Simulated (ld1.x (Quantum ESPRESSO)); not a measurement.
# Pseudopotential generation for iron: ultrasoft, PBEsol

Task: generate the file, and judge it by its errors in other configurations, its logarithmic derivatives, its ghosts and its cutoff.

The numbers are computed with ld1.x (Quantum ESPRESSO) 7.5 (PBEsol, scalar-relativistic, spin-unpolarised reference atom).

## Step 1: The atom and the settings

The settings as typed:

| Quantity | Value |
| --- | --- |
| element | iron (Fe, Z = 26) |
| type | ultrasoft |
| frozen core | [Ar] |
| valence charge | 8 |
| reference configuration | 3d6 4s2 4p0 |
| partial waves | 4s (bound): rcut 2.70, rcutus 2.90 bohr; 4s channel at 0.15 Ry: rcut 2.70, rcutus 2.90 bohr; 4p (bound, empty): rcut 3.00, rcutus 3.75 bohr; 4p channel at 1.15 Ry: rcut 3.00, rcutus 3.75 bohr; 3d (bound): rcut 0.85, rcutus 1.15 bohr; 3d channel at 3.1 Ry: rcut 0.85, rcutus 1.15 bohr |
| local potential | all-electron potential smoothed inside 1.90 bohr (lloc = -1) |
| core correction | a·sin(br)/r model core inside 1.15 bohr |
| augmentation charge | PSQ, inside the norm-conserving radii |

The outer shells as boxes (Hund's rule for the drawing; the calculation is spin-unpolarised):

```
[Ar] core
3d [↑↓][↑ ][↑ ][↑ ][↑ ]
4s [↑↓]
4p [  ][  ][  ]
```

## Step 2: Generation

Fe.in reads:

```
 &input
   title='Fe', zed=26., rel=1, dft='PBESOL', iswitch=3,
   config='[Ar] 3d6 4s2 4p0',
   nld=3, rlderiv=4.05, eminld=-3.0, emaxld=5.0, deld=0.02
 /
 &inputp
   pseudotype=3, tm=.true., lloc=-1, rcloc=1.90,
   nlcc=.true., rcore=1.15,
   which_augfun='PSQ', rmatch_augfun_nc=.true.,
   file_pseudopw='Fe.UPF', file_wfcaegen='ae.wfc', file_wfcncgen='nc.wfc', file_beta='beta', file_chi='chi', file_wfcusgen='us.wfc'
 /
6
4S  1  0   2.00   0.00  2.70  2.90  0.0
4S  1  0   0.00   0.15  2.70  2.90  0.0
4P  2  1   0.00   0.00  3.00  3.75  0.0
4P  2  1   0.00   1.15  3.00  3.75  0.0
3D  3  2   6.00   0.00  0.85  1.15  0.0
3D  3  2   0.00   3.10  0.85  1.15  0.0
 &test
   configts(1)='3d6 4s2 4p0'
 /
```

Run with:

```
ld1.x < Fe.in > Fe.out
```

The output, Fe.out (without the banner and most projector matrices):

```text
     Program LD1 v.7.5
     --------------------------- All-electron run ----------------------------

     Fe
     scalar relativistic calculation

     atomic number is 26.00
     dft =PBESOL   lsd =0 sic =0 latt =0  beta=0.20 tr2=1.0E-14
     Exchange-correlation= PBESOL
                           (   1   4  10   8   0   0   0)
     mesh =1191 r(mesh) = 101.18024 a.u. xmin = -7.00 dx = 0.01250
     1 Ry =  13.60569312 eV, c = 137.03599908

     n l     nl                  e(Ry)          e(Ha)          e(eV)
     1 0     1S 1( 2.00)      -513.8799      -256.9400     -6991.6928
     2 0     2S 1( 2.00)       -60.1837       -30.0918      -818.8409
     2 1     2P 1( 6.00)       -51.3016       -25.6508      -697.9943
     3 0     3S 1( 2.00)        -6.8917        -3.4458       -93.7661
     3 1     3P 1( 6.00)        -4.4043        -2.2022       -59.9241
     3 2     3D 1( 6.00)        -0.5534        -0.2767        -7.5291
     4 0     4S 1( 2.00)        -0.3903        -0.1952        -5.3104
     4 1     4P 1( 0.00)        -0.0955        -0.0477        -1.2992

     final scf error:  3.2E-15 reached in  33 iterations

     Etot =   -2542.526533 Ry,   -1271.263267 Ha,  -34592.835771 eV

     Ekin =    2572.635545 Ry,    1286.317773 Ha,   35002.489744 eV
     Encl =   -6082.404145 Ry,   -3041.202072 Ha,  -82755.324243 eV
     Eh   =    1075.906622 Ry,     537.953311 Ha,   14638.455326 eV
     Exc  =    -108.664556 Ry,     -54.332278 Ha,   -1478.456598 eV

     normalization and overlap integrals

     s(1S/1S) =  1.000000  <r> =   0.0585  <r2> =    0.0046  r(max) =   0.0385
     s(2S/2S) =  1.000000  <r> =   0.2672  <r2> =    0.0843  r(max) =   0.2213
     s(2P/2P) =  1.000000  <r> =   0.2357  <r2> =    0.0683  r(max) =   0.1790
     s(3S/3S) =  1.000000  <r> =   0.8113  <r2> =    0.7603  r(max) =   0.6990
     s(3P/3P) =  1.000000  <r> =   0.8582  <r2> =    0.8698  r(max) =   0.7167
     s(3D/3D) =  1.000000  <r> =   1.1413  <r2> =    1.7660  r(max) =   0.7078
     s(4S/4S) =  1.000000  <r> =   2.9755  <r2> =   10.3099  r(max) =   2.4095
     s(4P/4P) =  1.000000  <r> =   4.4149  <r2> =   23.5862  r(max) =   3.2933

     ------------------------ End of All-electron run ------------------------

     --------------------- Generating US pseudopotential ---------------------

      Generating local potential from pseudized AE potential:
      Matching radius rcloc =   1.9000

      Local pseudo, rcloc= 1.900 Estimated cut-off energy=     6.81 Ry

      Computing core charge for nlcc:

       r > 1.15 : true rho core
       r < 1.15 : rho core = a sin(br)/r    a=   7.98  b=   2.26

      Integrated core pseudo-charge :   5.64
      Wfc-us  4S rcutus= 2.906  Estimated cut-off energy=     5.54 Ry
      Wfc-us  4S rcutus= 2.906  Estimated cut-off energy=     6.96 Ry
      Wfc-us  4P rcutus= 3.732  Estimated cut-off energy=     5.47 Ry
      Wfc-us  4P rcutus= 3.732  Estimated cut-off energy=    10.88 Ry
      Wfc-us  3D rcutus= 1.152  Estimated cut-off energy=    85.96 Ry
      Wfc-us  3D rcutus= 1.152  Estimated cut-off energy=   128.32 Ry

     Q pseudized with Bessel functions
     Expected ecutrho=     573.5314 due to l1=  2   l2=  2

     ------------------- End of pseudopotential generation -------------------

     [... the all-electron block is printed once more ...]


     Computing logarithmic derivative in   4.04780
     Computing logarithmic derivative in   4.04780
     Computing the partial wave expansion
     R is outside the sphere for l=    0 j= 0.00
     R is outside the sphere for l=    0 j= 0.00
     R is outside the sphere for l=    1 j= 0.00
     R is outside the sphere for l=    1 j= 0.00
     R is outside the sphere for l=    2 j= 0.00
     R is outside the sphere for l=    2 j= 0.00

     ---------------------- Testing the pseudopotential ----------------------

     Fe
     scalar relativistic calculation

     atomic number is 26.00   valence charge is  8.00
     dft =PBESOL   lsd =0 sic =0 latt =0  beta=0.20 tr2=1.0E-14
     mesh =1191 r(mesh) = 101.18024 xmin = -7.00 dx = 0.01250

     n l     nl             e AE (Ry)        e PS (Ry)    De AE-PS (Ry)
     3 2     3D   1( 6.00)       -0.55338       -0.55338        0.00000
     1 0     4S   1( 2.00)       -0.39031       -0.39031        0.00000
     2 1     4P   1( 0.00)       -0.09549       -0.09549        0.00000

     eps = 7.5E-16  iter =  4

     Etot =   -2542.526533 Ry,   -1271.263267 Ha,  -34592.835771 eV
     Etotps =   -50.431724 Ry,     -25.215862 Ha,    -686.158556 eV

     Ekin =      42.812061 Ry,      21.406030 Ha,     582.487760 eV
     Encl =     -98.936315 Ry,     -49.468157 Ha,   -1346.097138 eV
     Ehrt =      40.103229 Ry,      20.051615 Ha,     545.632228 eV
     Ecxc =     -18.788086 Ry,      -9.394043 Ha,    -255.624939 eV
     (Ecc =      -7.531016 Ry,      -3.765508 Ha,    -102.464687 eV)
     Epseu=     -15.622612 Ry,      -7.811306 Ha,    -212.556468 eV

     ---------------------- End of pseudopotential test ----------------------
```

Run time: 1.6 s. Hardware: 1 thread of Neoverse-V1, shared host. (Generation and the later configuration tests together.)

Partial waves on a coarse radial grid (AE all-electron, PS pseudo):

```tsv
r (bohr)	3d AE	3d PS
0.188	0.2523	0.0415
0.375	0.6656	0.2618
0.562	0.8806	0.5998
0.750	0.9189	0.8357
0.938	0.8653	0.8616
1.125	0.7777	0.7777
1.312	0.6833	0.6833
1.500	0.5933	0.5933
1.688	0.5126	0.5126
1.875	0.4424	0.4424
2.062	0.3819	0.3819
2.250	0.3295	0.3295
2.438	0.2844	0.2844
2.625	0.2459	0.2459
2.812	0.2127	0.2127
3.000	0.1839	0.1839
3.188	0.1590	0.1590
3.375	0.1376	0.1376
3.562	0.1191	0.1191
3.750	0.1029	0.1029
3.938	0.0890	0.0890
4.125	0.0769	0.0769
4.312	0.0665	0.0665
4.500	0.0575	0.0575
4.688	0.0497	0.0497
4.875	0.0430	0.0430
```

## Step 3: Transferability test

Fe.test.in reads:

```
 &input
   title='Fe', zed=26., rel=1, dft='PBESOL', iswitch=2,
   config='[Ar] 3d6 4s2 4p0'
 /
 &test
   file_pseudo='Fe.UPF', nconf=8,
   configts(1)='3d6 4s2 4p0',
   configts(2)='3d6 4s1 4p0',
   configts(3)='3d6 4s0 4p0',
   configts(4)='3d5 4s0 4p0',
   configts(5)='3d5 4s2 4p1',
   configts(6)='3d7 4s1 4p0',
   configts(7)='3d7 4s0 4p0',
   configts(8)='3d6 4s1 4p1'
 /
```

Run with:

```
ld1.x < Fe.test.in > Fe.test.out
```

Fe.test.out, the pseudopotential blocks:

```text
     ---------------------- Testing the pseudopotential ----------------------

     Fe
     scalar relativistic calculation

     atomic number is 26.00   valence charge is  8.00
     dft =PBESOL   lsd =0 sic =0 latt =0  beta=0.20 tr2=1.0E-14
     mesh =1191 r(mesh) = 101.18024 xmin = -7.00 dx = 0.01250

     n l     nl             e AE (Ry)        e PS (Ry)    De AE-PS (Ry)
     3 2     3D   1( 6.00)       -0.55338       -0.55338        0.00000
     1 0     4S   1( 2.00)       -0.39031       -0.39031        0.00000
     2 1     4P   1( 0.00)       -0.09549       -0.09549        0.00000

     eps = 2.3E-15  iter =  4

     Etot =   -2542.526533 Ry,   -1271.263267 Ha,  -34592.835771 eV
     Etotps =   -50.431724 Ry,     -25.215862 Ha,    -686.158555 eV

     Ekin =      42.812061 Ry,      21.406030 Ha,     582.487761 eV
     Encl =     -98.936315 Ry,     -49.468157 Ha,   -1346.097138 eV
     Ehrt =      40.103229 Ry,      20.051615 Ha,     545.632228 eV
     Ecxc =     -18.788086 Ry,      -9.394043 Ha,    -255.624939 eV
     (Ecc =      -7.531016 Ry,      -3.765508 Ha,    -102.464687 eV)
     Epseu=     -15.622612 Ry,      -7.811306 Ha,    -212.556468 eV

     ---------------------- End of pseudopotential test ----------------------

     ---------------------- Testing the pseudopotential ----------------------

     Fe
     [...]
     n l     nl             e AE (Ry)        e PS (Ry)    De AE-PS (Ry)
     3 2     3D   1( 6.00)       -1.17477       -1.17269       -0.00208
     1 0     4S   1( 1.00)       -0.90596       -0.90814        0.00218
     2 1     4P   1( 0.00)       -0.53612       -0.53728        0.00116

     eps = 3.8E-15  iter = 12

     Etot =   -2541.883795 Ry,   -1270.941898 Ha,  -34584.090870 eV
     Etotps =   -49.788104 Ry,     -24.894052 Ha,    -677.401662 eV
     dEtot_ae =       0.642738 Ry
     dEtot_ps =       0.643620 Ry,   Delta E=      -0.000882 Ry

     [...]
     ---------------------- End of pseudopotential test ----------------------

     ---------------------- Testing the pseudopotential ----------------------

     Fe
     [...]
     n l     nl             e AE (Ry)        e PS (Ry)    De AE-PS (Ry)
     3 2     3D   1( 6.00)       -1.88776       -1.88183       -0.00593  !
     1 0     4S   1( 0.00)       -1.46946       -1.47835        0.00889  !
     2 1     4P   1( 0.00)       -1.03466       -1.04044        0.00578  !

     eps = 4.5E-16  iter =  9

     Etot =   -2540.699320 Ry,   -1270.349660 Ha,  -34567.975261 eV
     Etotps =   -48.598472 Ry,     -24.299236 Ha,    -661.215898 eV
     dEtot_ae =       1.827214 Ry
     dEtot_ps =       1.833252 Ry,   Delta E=      -0.006038 Ry

     [...]
     ---------------------- End of pseudopotential test ----------------------

     ---------------------- Testing the pseudopotential ----------------------

     Fe
     [...]
     n l     nl             e AE (Ry)        e PS (Ry)    De AE-PS (Ry)
     3 2     3D   1( 5.00)       -3.17346       -3.20935        0.03589  !
     1 0     4S   1( 0.00)       -2.27969       -2.28403        0.00434
     2 1     4P   1( 0.00)       -1.75335       -1.74885       -0.00450

     eps = 4.8E-16  iter =  9

     Etot =   -2538.186606 Ry,   -1269.093303 Ha,  -34533.788044 eV
     Etotps =   -46.074482 Ry,     -23.037241 Ha,    -626.875265 eV
     dEtot_ae =       4.339928 Ry
     dEtot_ps =       4.357241 Ry,   Delta E=      -0.017314 Ry

     [...]
     ---------------------- End of pseudopotential test ----------------------

     ---------------------- Testing the pseudopotential ----------------------

     Fe
     [...]
     n l     nl             e AE (Ry)        e PS (Ry)    De AE-PS (Ry)
     3 2     3D   1( 5.00)       -1.03734       -1.09324        0.05590  !
     1 0     4S   1( 2.00)       -0.55110       -0.55321        0.00210
     2 1     4P   1( 1.00)       -0.19264       -0.19312        0.00048

     eps = 8.3E-15  iter = 17

     Etot =   -2541.881497 Ry,   -1270.940748 Ha,  -34584.059598 eV
     Etotps =   -49.766968 Ry,     -24.883484 Ha,    -677.114098 eV
     dEtot_ae =       0.645037 Ry
     dEtot_ps =       0.664755 Ry,   Delta E=      -0.019719 Ry

     [...]
     ---------------------- End of pseudopotential test ----------------------

     ---------------------- Testing the pseudopotential ----------------------

     Fe
     [...]
     n l     nl             e AE (Ry)        e PS (Ry)    De AE-PS (Ry)
     3 2     3D   1( 7.00)       -0.28171       -0.27415       -0.00757  !
     1 0     4S   1( 1.00)       -0.31314       -0.31771        0.00457
     2 1     4P   1( 0.00)       -0.06039       -0.06299        0.00260

     eps = 6.4E-15  iter = 11

     Etot =   -2542.585374 Ry,   -1271.292687 Ha,  -34593.636338 eV
     Etotps =   -50.482392 Ry,     -25.241196 Ha,    -686.847930 eV
     dEtot_ae =      -0.058841 Ry
     dEtot_ps =      -0.050668 Ry,   Delta E=      -0.008173 Ry

     [...]
     ---------------------- End of pseudopotential test ----------------------

     ---------------------- Testing the pseudopotential ----------------------

     Fe
     [...]
     n l     nl             e AE (Ry)        e PS (Ry)    De AE-PS (Ry)
     3 2     3D   1( 7.00)       -0.84291       -0.83356       -0.00935  !
     1 0     4S   1( 0.00)       -0.78389       -0.79617        0.01229  !
     2 1     4P   1( 0.00)       -0.44991       -0.45938        0.00947  !

     eps = 9.0E-15  iter = 11

     Etot =   -2542.041982 Ry,   -1271.020991 Ha,  -34586.243109 eV
     Etotps =   -49.931099 Ry,     -24.965550 Ha,    -679.347216 eV
     dEtot_ae =       0.484552 Ry
     dEtot_ps =       0.500624 Ry,   Delta E=      -0.016073 Ry

     [...]
     ---------------------- End of pseudopotential test ----------------------

     ---------------------- Testing the pseudopotential ----------------------

     Fe
     [...]
     n l     nl             e AE (Ry)        e PS (Ry)    De AE-PS (Ry)
     3 2     3D   1( 6.00)       -0.67642       -0.67675        0.00033
     1 0     4S   1( 1.00)       -0.46829       -0.46909        0.00080
     2 1     4P   1( 1.00)       -0.15574       -0.15569       -0.00005

     eps = 1.0E-14  iter =  9

     Etot =   -2542.222653 Ry,   -1271.111327 Ha,  -34588.701273 eV
     Etotps =   -50.127417 Ry,     -25.063708 Ha,    -682.018253 eV
     dEtot_ae =       0.303880 Ry
     dEtot_ps =       0.304307 Ry,   Delta E=      -0.000427 Ry

     [...]
     ---------------------- End of pseudopotential test ----------------------
```

Energies count from the reference configuration 3d6 4s2 4p0; the error is all-electron less pseudo.

| valence configuration | charge | ΔE all-electron (eV) | error AE − PS (meV) |
| --- | --- | --- | --- |
| 3d6 4s1 4p0 | +1 | 8.745 | -12 |
| 3d6 4s0 4p0 | +2 | 24.861 | -82 |
| 3d5 4s0 4p0 | +3 | 59.048 | -236 |
| 3d5 4s2 4p1 | 0 | 8.776 | -268 |
| 3d7 4s1 4p0 | 0 | -0.801 | -111 |
| 3d7 4s0 4p0 | +1 | 6.593 | -219 |
| 3d6 4s1 4p1 | 0 | 4.134 | -5.8 |

## Step 4: Scattering by logarithmic derivatives

Taken from the files of the generation run. The phase is arctan(r·u′/u) with u = r·R, unwrapped, with energies in Ry. A pole is an energy at which the radial function vanishes at the test radius. The pseudo phase is shifted by a multiple of π to meet the all-electron one at the reference energy. Levels narrower than the energy grid can be missing from the poles. Left out: p, where the overlap operator is not positive , so their phases aren't trusted. The last column is the largest difference on the grid between −1 and +1 Ry.

```tsv
channel	radius (bohr)	reference (Ry)	poles AE	poles PS	window around the reference with phases within 0.05 rad (Ry)	largest difference near zero (rad)
s	4.05	-0.39	-0.12, 2.69	-0.12, 1.99, 2.91	below 1.8	0.004
d	4.05	-0.55	-0.54, 1.43, 4.45	-0.54, 1.43, 4.45	the whole range	0.001
```

Phases (rad) along the scan:

```tsv
E (Ry)	s AE	s PS	d AE	d PS
-3.00	1.419	1.419	1.430	1.430
-2.52	1.402	1.402	1.418	1.418
-2.04	1.378	1.378	1.401	1.401
-1.56	1.339	1.339	1.378	1.378
-1.08	1.253	1.253	1.340	1.340
-0.60	0.685	0.685	1.142	1.142
-0.12	-1.569	-1.569	-1.964	-1.964
0.36	-1.799	-1.799	-2.636	-2.635
0.84	-2.204	-2.208	-4.389	-4.388
1.32	-4.066	-4.100	-4.678	-4.678
1.80	-4.533	-4.578	-4.808	-4.808
2.28	-4.655	-7.727	-4.987	-4.987
2.76	-4.721	-7.835	-6.211	-6.210
3.24	-4.777	-7.891	-7.590	-7.590
3.72	-4.846	-7.946	-7.757	-7.757
4.20	-4.994	-8.031	-7.827	-7.827
4.68	-5.956	-8.284	-7.876	-7.876
```

## Step 5: Cutoff and ghost test in a Bessel basis

This step uses the generator's waves and projectors in a separate script. Basis: spherical Bessel functions vanishing at 20 bohr, q² up to the cutoff; potential fixed at the reference.

No cutoffs are read. The overlap operator is not positive in p (lowest eigenvalue -0.731), so the test is not defined there. The ghost test is not conclusive.

## Step 6: Summary of results

| quantity | value |
| --- | --- |
| cutoffs | not determined |
| bound ghosts | not determined |
| largest test error (AE − PS) | -268 meV, for 3d5 4s2 4p1 |
| largest phase difference near zero energy, channels read | 0.004 rad |
| lowest eigenvalue of the overlap (Bessel basis) | -0.731 (p) |
| density cutoff estimated by the generator | 574 Ry |

In words: The overlap operator is not positive definite in p, so a plane-wave run would break down once the basis is large enough. The worst unpolarised test, 3d5 4s2 4p1, is off by 268 meV on 8.8 eV; by total energies transferability rates as poor. No cutoffs are read. Ghosts could not be judged. Near zero energy the phases of the channels with partial waves that could be evaluated agree within 0.004 rad. The pseudo curves have a pole with no partner nearby in the atom's: s at 1.99 Ry. At positive energy that is a spurious or a displaced resonance. All of this concerns the isolated atom, not yet a solid.
